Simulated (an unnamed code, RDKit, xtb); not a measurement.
# C3H7BF2O: which of the isomers drawn lies lowest?

Which of a sample of isomers of C3H7BF2O is the most stable in the gas at 298.15 K, and what are its properties? The sample is small against all isomers, and the most stable one of this formula need not be in it.

Plan: many cheap relaxations first (GFN2-xTB), then density-functional screening, relaxation at B3LYP/def2-SVP, vibrations (at GFN2-xTB) and a final energy. The numbers are computed, not measured.

**1. Possible bonding patterns**

Isomers were taken from a list of plausible structures; this is a sample, not all of them. That gives 7 candidates.

| label | SMILES | spin |
| --- | --- | --- |
| c061 | BOC(F)(F)CC | singlet |
| c098 | C[C@H](CO)B(F)F | singlet |
| c205 | CC(C)OB(F)F | singlet |
| c349 | C[C@H](F)COBF | singlet |
| c417 | CCB(F)OCF | singlet |
| c892 | FBCCOCF | singlet |
| c902 | COCCB(F)F | singlet |

Candidates are built by distance geometry, with a force field where one applies, in up to four conformers (letters a to d).

**2. First filter: tight binding**

All 24 starts are relaxed the same way. One of them, c417a (taken from a list of plausible isomers, embedded by distance geometry and UFF), in full:

File start.xyz:

```xyz
14
c417a
C     -0.005193    -0.864310    -1.265607
C      0.301100     0.510286    -0.649809
C     -1.779002     1.306283     1.787159
B      0.240120     0.501417     0.888932
F      1.360377     0.827841     1.713583
F     -2.958077     0.986663     2.473347
O     -1.054025     0.151909     1.546667
H     -1.022415    -1.215002    -0.970278
H      0.094223    -0.822754    -2.326081
H      0.731317    -1.588955    -0.843909
H      1.334036     0.799172    -0.959475
H     -0.389874     1.313894    -1.079162
H     -2.083510     1.809000     0.852035
H     -1.217551     2.041536     2.478888
```

Run with:

```sh
xtb start.xyz --gfn 2 --opt
```

Log:

```text
* xtb version 6.7.1
   ID    Z sym.   atoms
    1    6 C      1-3
    2    5 B      4
    3    9 F      5, 6
    4    8 O      7
    5    1 H      8-14

           -------------------------------------------------
          |                Calculation Setup                |
           -------------------------------------------------

          program call               : xtb start.xyz --gfn 2 --opt
          coordinate file            : start.xyz
          omp threads                :                     4

           -------------------------------------------------
          |                 G F N 2 - x T B                 |
           -------------------------------------------------

      * Hamiltonian:
        H0-scaling (s, p, d)           1.850000    2.230000    2.230000
        zeta-weighting                 0.500000
      * Dispersion:
        s8                             2.700000
        a1                             0.520000
        a2                             5.000000
        s9                             5.000000
      * Repulsion:
        kExp                           1.500000    1.000000
        rExp                           1.000000
      * Coulomb:
        alpha                          2.000000
        third order                    shell-resolved
        anisotropic                    true
        a3                             3.000000
        a5                             4.000000
        cn-shift                       1.200000
        cn-exp                         4.000000
        max-rad                        5.000000

          ...................................................
          :                      SETUP                      :
          :.................................................:
          :  # basis functions                  35          :
          :  # atomic orbitals                  35          :
          :  # shells                           21          :
          :  # electrons                        42          :
          :  max. iterations                   250          :
          :  Hamiltonian                  GFN2-xTB          :
          :  restarted?                      false          :
          :  GBSA solvation                  false          :
          :  PC potential                    false          :
          :  electronic temp.          300.0000000     K    :
          :  accuracy                    1.0000000          :
          :  -> integral cutoff          0.2500000E+02      :
          :  -> integral neglect         0.1000000E-07      :
          :  -> SCF convergence          0.1000000E-05 Eh   :
          :  -> wf. convergence          0.1000000E-03 e    :
          :  Broyden damping             0.4000000          :
          :  net charge                          0          :
          :  unpaired electrons                  0          :
          ...................................................

[... 7 lines left out ...]
   *** convergence criteria satisfied after 11 iterations ***
[... 89 lines left out ...]
 * total energy  :   -24.7987172 Eh     change       -0.1527916E-09 Eh
[... 69 lines left out ...]
 * total energy  :   -24.8243532 Eh     change       -0.1959251E-02 Eh
[... 67 lines left out ...]
 * total energy  :   -24.8366240 Eh     change       -0.3784746E-02 Eh
[... 69 lines left out ...]
 * total energy  :   -24.8441996 Eh     change       -0.1178052E-02 Eh
[... 74 lines left out ...]
 * total energy  :   -24.8464460 Eh     change       -0.1585315E-03 Eh
[... 83 lines left out ...]
 * total energy  :   -24.8469906 Eh     change       -0.1128723E-03 Eh
[... 68 lines left out ...]
 * total energy  :   -24.8471625 Eh     change       -0.3133573E-04 Eh
[... 69 lines left out ...]
 * total energy  :   -24.8472596 Eh     change       -0.2657641E-04 Eh
[... 70 lines left out ...]
 * total energy  :   -24.8473886 Eh     change        0.9430830E-05 Eh
[... 72 lines left out ...]
 * total energy  :   -24.8476694 Eh     change       -0.1841192E-03 Eh
[... 71 lines left out ...]
 * total energy  :   -24.8478219 Eh     change       -0.3143597E-04 Eh
[... 82 lines left out ...]
 * total energy  :   -24.8479703 Eh     change       -0.2441467E-04 Eh
[... 67 lines left out ...]
 * total energy  :   -24.8480387 Eh     change       -0.1541092E-04 Eh
[... 67 lines left out ...]
 * total energy  :   -24.8480934 Eh     change       -0.1524243E-04 Eh
[... 70 lines left out ...]
 * total energy  :   -24.8481548 Eh     change       -0.2121683E-04 Eh
[... 70 lines left out ...]
 * total energy  :   -24.8482009 Eh     change       -0.3019831E-04 Eh
[... 68 lines left out ...]
 * total energy  :   -24.8482201 Eh     change       -0.4048341E-05 Eh
[... 65 lines left out ...]
          |                Final Singlepoint                |
[... 59 lines left out ...]
         :: total energy             -24.848220081053 Eh    ::
[... 64 lines left out ...]
Topologies differ in total number of bonds
Writing topology from bond orders to xtbtopo.mol

molecular dipole:
                 x           y           z       tot (Debye)
 q only:       -0.234       0.139      -0.727
   full:       -0.284       0.323      -0.674       2.031
molecular quadrupole (traceless):
                xx          xy          yy          xz          yz          zz
 q only:        3.198      -5.237       1.138      -0.720       1.371      -4.336
  q+dip:        4.260      -6.666       1.612      -0.582       2.202      -5.872
   full:        3.718      -6.914       1.775      -0.401       1.637      -5.493

           -------------------------------------------------
          |                Geometry Summary                 |
           -------------------------------------------------

      molecular mass/u    :      107.8950322
   center of mass at/Å    :       -0.5414371       0.6853467       0.9316691
  moments of inertia/u·Å² :        0.1243450E+03   0.3289796E+03   0.4164362E+03
rotational constants/cm⁻¹ :        0.1355715E+00   0.5124217E-01   0.4048070E-01

 * 13 selected distances

     #   Z          #   Z                                           value/Å
     1   6          2   6                                         1.5292188
     2   6          4   5                                         1.5834885 (max)
     4   5          5   9                                         1.3408152
     3   6          6   9                                         1.3659575
     3   6          7   8                                         1.3808139
     4   5          7   8                                         1.3421091
     1   6          8   1                                         1.0861201
     1   6          9   1                                         1.0873523
     1   6         10   1                                         1.0859253 (min)
     2   6         11   1                                         1.0937073
     2   6         12   1                                         1.0935021
     3   6         13   1                                         1.0986229
     3   6         14   1                                         1.0995600

 * 7 distinct bonds (by element types)

   Z      Z             #   av. dist./Å        max./Å        min./Å
   1 H    6 C           7     1.0921129     1.0995600     1.0859253
   5 B    6 C           1     1.5834885     1.5834885     1.5834885
   6 C    6 C           1     1.5292188     1.5292188     1.5292188
   5 B    8 O           1     1.3421091     1.3421091     1.3421091
   6 C    8 O           1     1.3808139     1.3808139     1.3808139
   5 B    9 F           1     1.3408152     1.3408152     1.3408152
   6 C    9 F           1     1.3659575     1.3659575     1.3659575

optimized geometry written to: xtbopt.xyz

           -------------------------------------------------
          | TOTAL ENERGY              -24.848220081053 Eh   |
          | GRADIENT NORM               0.000902959337 Eh/α |
          | HOMO-LUMO GAP               6.151242075577 eV   |
           -------------------------------------------------

------------------------------------------------------------------------
------------------------------------------------------------------------
 total:
```

**3. What the search left**

24 of the 24 relaxations converged; 1 ended on a minimum already found. 23 distinct structures remain, the lowest 22 here:

| label | start | SMILES after | spin | energy (kcal/mol) |
| --- | --- | --- | --- | --- |
| c205a | drawn | CC(C)OB(F)F | singlet | 0.0 |
| c349b | drawn | C[C@H](F)COBF | singlet | 34.9 |
| c349a | drawn | C[C@H](F)COBF | singlet | 35.2 |
| c349c | drawn | C[C@H](F)COBF | singlet | 35.4 |
| c417a | drawn | CCB(F)OCF | singlet | 40.1 |
| c417c | drawn | CCB(F)OCF | singlet | 40.6 |
| c417b | drawn | CCB(F)OCF | singlet | 41.8 |
| c098b | drawn | C[C@H](CO)B(F)F | singlet | 41.9 |
| c417d | drawn | CCB(F)OCF | singlet | 41.9 |
| c098c | drawn | C[C@H](CO)B(F)F | singlet | 42.8 |
| c098a | drawn | C[C@H](CO)B(F)F | singlet | 43.0 |
| c098d | drawn | C[C@H](CO)B(F)F | singlet | 43.1 |
| c902a | drawn | COCCB(F)F | singlet | 43.2 |
| c902d | drawn | COCCB(F)F | singlet | 43.4 |
| c902b | drawn | COCCB(F)F | singlet | 43.4 |
| c061d | drawn | BOC(F)(F)CC | singlet | 55.4 |
| c061a | drawn | BOC(F)(F)CC | singlet | 55.6 |
| c061b | drawn | BOC(F)(F)CC | singlet | 56.3 |
| c061c | drawn | BOC(F)(F)CC | singlet | 56.5 |
| c892c | drawn | FBCCOCF | singlet | 71.5 |
| c892d | drawn | FBCCOCF | singlet | 72.4 |
| c892a | drawn | FBCCOCF | singlet | 76.4 |

**4. Single points on the low minima**

A choice of the minima (the low ones first, few conformers of a pattern, up to a cap) and the lowest that fell apart get a single point at r2SCAN-D4/def2-SVP on the tight-binding geometry, and one at HF/STO-3G for comparison. The lowest singlets are also tried as triplets at the same geometry (label ending in t). The first, c205a:

File input.yaml:

```yaml
crystal:
  periodic: [false, false, false]
  atoms:
    - {symbol: C, position_ang: [-1.832298, 0.932830, 0.336004]}
    - {symbol: C, position_ang: [-1.575231, -0.570385, 0.316971]}
    - {symbol: C, position_ang: [-0.514166, -0.981844, 1.329694]}
    - {symbol: B, position_ang: [-1.868061, -1.248008, -2.004869]}
    - {symbol: F, position_ang: [-1.327152, -1.573544, -3.165389]}
    - {symbol: F, position_ang: [-3.199912, -1.260249, -1.973218]}
    - {symbol: O, position_ang: [-1.100132, -0.953015, -0.981844]}
    - {symbol: H, position_ang: [-0.911902, 1.469655, 0.119009]}
    - {symbol: H, position_ang: [-2.197298, 1.230805, 1.314929]}
    - {symbol: H, position_ang: [-2.575722, 1.193936, -0.413420]}
    - {symbol: H, position_ang: [-2.514359, -1.103520, 0.515044]}
    - {symbol: H, position_ang: [0.417174, -0.464526, 1.116010]}
    - {symbol: H, position_ang: [-0.336772, -2.052201, 1.273556]}
    - {symbol: H, position_ang: [-0.843686, -0.728271, 2.333027]}
basis:
  gaussian: {orbitals: def2-SVP}
hamiltonian: {xc: {name: r2SCAN}, dispersion: d4}
scf: {lower_state_search: "off"}
```

Run with:

```sh
dft run input.yaml --threads 4 --pin off --max-ram 7830MiB --events-out events.jsonl --progress --plain --runs-dir runs
```

Log:

```text
Warning: RAYON_NUM_THREADS=4 ignored (pool sized by the plan → 4); use --threads N
Functional definition: r2SCAN
  name "r2SCAN"
  parameter k0 = 0.174
  parameter k1 = 0.065
  parameter a1 = 4.9479
  exchange = r2scan_x(k0 = k0, k1 = k1, a1 = a1)
  correlation = r2scan_c
these checks for a lower state are left out or cut short: stability, starts, cluster_reference, orbital_swaps, neighbouring_geometries, increment
1473 factors; their error is unknown
mean field evaluation 1: about -11362.8198 eV, gradient 6.9e1 eV
mean field evaluation 2: about -11354.5446 eV, gradient 9.4e1 eV
mean field evaluation 4: about -11372.8571 eV, gradient 4.6e0 eV
mean field evaluation 8: about -11372.8359 eV, gradient 2.8e-1 eV
mean field evaluation 16: about -11372.8361 eV, gradient 4.5e-5 eV
mean field -11372.83608845 eV, -417.9440174654 hartree, gradient 7.8e-6 eV, S^2 0.000000; 0 other end points of the search recorded, 0 dependent functions left out
reference -11372.83609944 eV, -417.9440178691 hartree; 28, 28 occupied and 105, 105 virtual orbitals, 1473 factors
Total energy: -11372.90678057 eV, -417.9466153528 hartree
Checks for a lower state left out: stability, starts, cluster_reference, orbital_swaps, neighbouring_geometries, increment
```

Wall time 2.3 s (4 threads of Arm Neoverse N1, shared host); peak memory 0.17 GiB.

Relative energies in kcal/mol, each column from its lowest structure that stays in one piece:

| label | SMILES | spin | GFN2-xTB | HF/STO-3G | r2SCAN-D4/def2-SVP |
| --- | --- | --- | --- | --- | --- |
| c205a | CC(C)OB(F)F | singlet | 0.0 | 0.0 | 0.0 |
| c417a | CCB(F)OCF | singlet | 40.1 | 39.4 | 43.2 |
| c349a | C[C@H](F)COBF | singlet | 35.2 | 49.5 | 53.0 |
| c349b | C[C@H](F)COBF | singlet | 34.9 | 49.8 | 54.1 |
| c205at | CC(C)OB(F)F | triplet | – | – | 200.9 |
| c417at | CCB(F)OCF | triplet | – | – | 211.8 |
| c349at | C[C@H](F)COBF | triplet | – | – | 221.1 |

**5. Relaxing the best candidates**

3 candidates are relaxed at B3LYP/def2-SVP (chosen among the lowest in one piece). The first, c205a:

Edit input.yaml of step 4 so:

```diff
@@ -1 +1,4 @@
+basis:
+  gaussian:
+    orbitals: def2-SVP
 crystal:
@@ -17,5 +20,7 @@
     - {symbol: H, position_ang: [-0.843686, -0.728271, 2.333027]}
-basis:
-  gaussian: {orbitals: def2-SVP}
-hamiltonian: {xc: {name: r2SCAN}, dispersion: d4}
-scf: {lower_state_search: "off"}
+hamiltonian:
+  xc: {name: B3LYP}
+scf:
+  lower_state_search: "off"
+relax:
+  f_tol: 0.006
```

Run with:

```sh
dft run input.yaml --threads 4 --pin off --max-ram 7830MiB --events-out events.jsonl --progress --plain --runs-dir runs
```

Log:

```text
Warning: RAYON_NUM_THREADS=4 ignored (pool sized by the plan → 4); use --threads N
The last accepted step is kept in runs//last_step.txt (removed where the run ends without a failure and the disk answers)
Functional definition: B3LYP
  name "B3LYP"
  parameter a0 = 0.2
  parameter ax = 0.72
  parameter ac = 0.81
  exchange = (1 - a0 - ax)*slater_x + ax*b88_x + a0*exact_x
  correlation = (1 - ac)*vwn_rpa_c + ac*lyp_c
these checks for a lower state are left out or cut short: stability, starts, cluster_reference, orbital_swaps, neighbouring_geometries, increment
1467 factors; integrals over basis functions are off by at most 3.8e-4 eV
mean field evaluation 1: about -11369.0736 eV, gradient 6.9e1 eV
mean field evaluation 2: about -11363.3422 eV, gradient 8.8e1 eV
mean field evaluation 4: about -11378.7501 eV, gradient 3.7e0 eV
mean field evaluation 8: about -11378.8345 eV, gradient 1.2e-1 eV
mean field evaluation 16: about -11378.8346 eV, gradient 6.6e-6 eV
mean field -11378.83455387 eV, -418.1644570035 hartree, gradient 7.5e-6 eV, S^2 0.000000; 0 other end points of the search recorded, 0 dependent functions left out
the calculation of the forces begins
reference -11378.83480273 eV, -418.1644661489 hartree; 28, 28 occupied and 105, 105 virtual orbitals, 1467 factors
relax step   1: F+E_penalty+E_count = -11378.83455387 eV  Δ(F+E_penalty+E_count) = +0.000e0 eV  max|allowed force component| = 9.927e-1 eV/Å  Δτ_max = 0.0000 Å  (15 SCF iters, accepted)
these checks for a lower state are left out or cut short: stability, starts, cluster_reference, orbital_swaps, neighbouring_geometries, increment
1467 factors; integrals over basis functions are off by at most 3.8e-4 eV
mean field -11378.87624665 eV, -418.1659891852 hartree, gradient 2.5e-6 eV, S^2 0.000000; 0 other end points of the search recorded, 0 dependent functions left out
the calculation of the forces begins
reference -11378.87649626 eV, -418.1659983581 hartree; 28, 28 occupied and 105, 105 virtual orbitals, 1467 factors
relax step   2: F+E_penalty+E_count = -11378.87624665 eV  Δ(F+E_penalty+E_count) = -4.169e-2 eV  max|allowed force component| = 5.577e-1 eV/Å  Δτ_max = 0.0293 Å  (20 SCF iters, accepted)
these checks for a lower state are left out or cut short: stability, starts, cluster_reference, orbital_swaps, neighbouring_geometries, increment
1467 factors; integrals over basis functions are off by at most 3.7e-4 eV
mean field evaluation 32: about -11378.8736 eV, gradient 2.8e-6 eV
mean field -11378.87356390 eV, -418.1658905959 hartree, gradient 2.8e-6 eV, S^2 0.000000; 0 other end points of the search recorded, 0 dependent functions left out
the calculation of the forces begins
reference -11378.87381365 eV, -418.1658997741 hartree; 28, 28 occupied and 105, 105 virtual orbitals, 1467 factors
relax step   3: F+E_penalty+E_count = -11378.87356390 eV  Δ(F+E_penalty+E_count) = +2.683e-3 eV  max|allowed force component| = 5.879e-1 eV/Å  Δτ_max = 0.0362 Å  (19 SCF iters, rejected (line search))
[... 5 lines left out ...]
relax step   4: F+E_penalty+E_count = -11378.88516733 eV  Δ(F+E_penalty+E_count) = -8.921e-3 eV  max|allowed force component| = 1.513e-1 eV/Å  Δτ_max = 0.0178 Å  (20 SCF iters, accepted)
[... 5 lines left out ...]
relax step   5: F+E_penalty+E_count = -11378.88603154 eV  Δ(F+E_penalty+E_count) = -8.642e-4 eV  max|allowed force component| = 7.401e-2 eV/Å  Δτ_max = 0.0113 Å  (13 SCF iters, accepted)
[... 5 lines left out ...]
relax step   6: F+E_penalty+E_count = -11378.88660017 eV  Δ(F+E_penalty+E_count) = -5.686e-4 eV  max|allowed force component| = 2.239e-2 eV/Å  Δτ_max = 0.0247 Å  (20 SCF iters, accepted)
[... 5 lines left out ...]
relax step   7: F+E_penalty+E_count = -11378.88666169 eV  Δ(F+E_penalty+E_count) = -6.152e-5 eV  max|allowed force component| = 1.053e-2 eV/Å  Δτ_max = 0.0037 Å  (13 SCF iters, accepted)
these checks for a lower state are left out or cut short: stability, starts, cluster_reference, orbital_swaps, neighbouring_geometries, increment
1467 factors; integrals over basis functions are off by at most 3.8e-4 eV
mean field evaluation 64: about -11378.8867 eV, gradient 2.4e-6 eV
mean field -11378.88667642 eV, -418.1663724722 hartree, gradient 2.4e-6 eV, S^2 0.000000; 0 other end points of the search recorded, 0 dependent functions left out
the calculation of the forces begins
reference -11378.88692630 eV, -418.1663816551 hartree; 28, 28 occupied and 105, 105 virtual orbitals, 1467 factors
relax step   8: F+E_penalty+E_count = -11378.88667642 eV  Δ(F+E_penalty+E_count) = -1.473e-5 eV  max|allowed force component| = 5.133e-3 eV/Å  Δτ_max = 0.0083 Å  (13 SCF iters, accepted)
Total energy: -11378.88692630 eV, -418.1663816551 hartree
Atom 0 at    -1.837730     0.932275     0.319010 Å, force     0.000740     0.000821     0.001594 eV/Å
Atom 1 at    -1.558531    -0.566397     0.310282 Å, force     0.001132    -0.005133     0.000531 eV/Å
Atom 2 at    -0.518393    -0.992455     1.335823 Å, force    -0.001705     0.001162    -0.000787 eV/Å
Atom 3 at    -1.868613    -1.248988    -2.014772 Å, force    -0.004586    -0.002076    -0.003430 eV/Å
Atom 4 at    -1.345154    -1.564738    -3.189796 Å, force    -0.001184     0.000213     0.002915 eV/Å
Atom 5 at    -3.197137    -1.246008    -1.908177 Å, force     0.001405    -0.000339    -0.002411 eV/Å
Atom 6 at    -1.063837    -0.950605    -0.987633 Å, force     0.003739     0.002765     0.002276 eV/Å
Atom 7 at    -0.919961     1.496288     0.088086 Å, force    -0.000693    -0.000007     0.000171 eV/Å
Atom 8 at    -2.203583     1.251990     1.307264 Å, force    -0.000097     0.001072     0.000416 eV/Å
Atom 9 at    -2.605086     1.191627    -0.426656 Å, force    -0.000044    -0.000149    -0.000256 eV/Å
Atom 10 at    -2.501371    -1.109776     0.496549 Å, force     0.000378     0.001711    -0.000873 eV/Å
Atom 11 at     0.436537    -0.474482     1.153893 Å, force     0.000108    -0.000299     0.000105 eV/Å
Atom 12 at    -0.337555    -2.076327     1.277208 Å, force     0.000277     0.000649     0.000443 eV/Å
Atom 13 at    -0.859103    -0.750743     2.354424 Å, force     0.000529    -0.000390    -0.000694 eV/Å
Dipole moment:    -0.030340     0.162801     0.498476 e Å
Checks for a lower state left out: stability, starts, cluster_reference, orbital_swaps, neighbouring_geometries, increment
```

Run time: 25 s. Hardware: 4 threads of Arm Neoverse N1, shared host; peak memory 0.33 GiB.

Energy change by step (eV): 0.0000, -0.0417, -0.0390, -0.0506, -0.0515, -0.0520, -0.0521, -0.0521.

After the run. Bond lengths: C1–C2 1.524 Å, C2–C3 1.522 Å, B4–F5 1.325 Å, B4–F6 1.333 Å, C2–O7 1.441 Å, B4–O7 1.339 Å, C1–H8 1.102 Å, C1–H9 1.101 Å, C1–H10 1.101 Å, C2–H11 1.104 Å, C3–H12 1.101 Å, C3–H13 1.100 Å, C3–H14 1.101 Å. Some angles: C1–C2–C3 113.4°, C1–C2–O7 109.3°, C3–C2–O7 107.3°, F5–B4–F6 117.7°, F5–B4–O7 119.8°, F6–B4–O7 122.5°, C2–O7–B4 123.0°, C1–C2–H11 109.1°, C3–C2–H11 109.4°, O7–C2–H11 108.3°.

(Part 1 of 2 ends here.)
